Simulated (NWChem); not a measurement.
CH3F3Si; SMILES F[Si](C)(F)F

All runs: NWChem. Coordinates come from a PBE0/def2-SVP optimisation. Level: PBE0/def2-SVP with SMD (1 M gas to 1 M solution), gas-phase geometry. Reactions with the solvent are ignored.

For solvent toluene:

```yaml
solvation free energy (kcal/mol): -2.2
cavity-dispersion-structure term (kcal/mol): 0.3
dipole in solution (D): 2.87
```

**Question.** What are these values for solvent water?

**Answer.** 
| Property | Result |
|---|---|
| solvation free energy (kcal/mol) | -0.6 |
| cavity-dispersion-structure term (kcal/mol) | 3.8 |
| dipole in solution (D) | 3.09 |
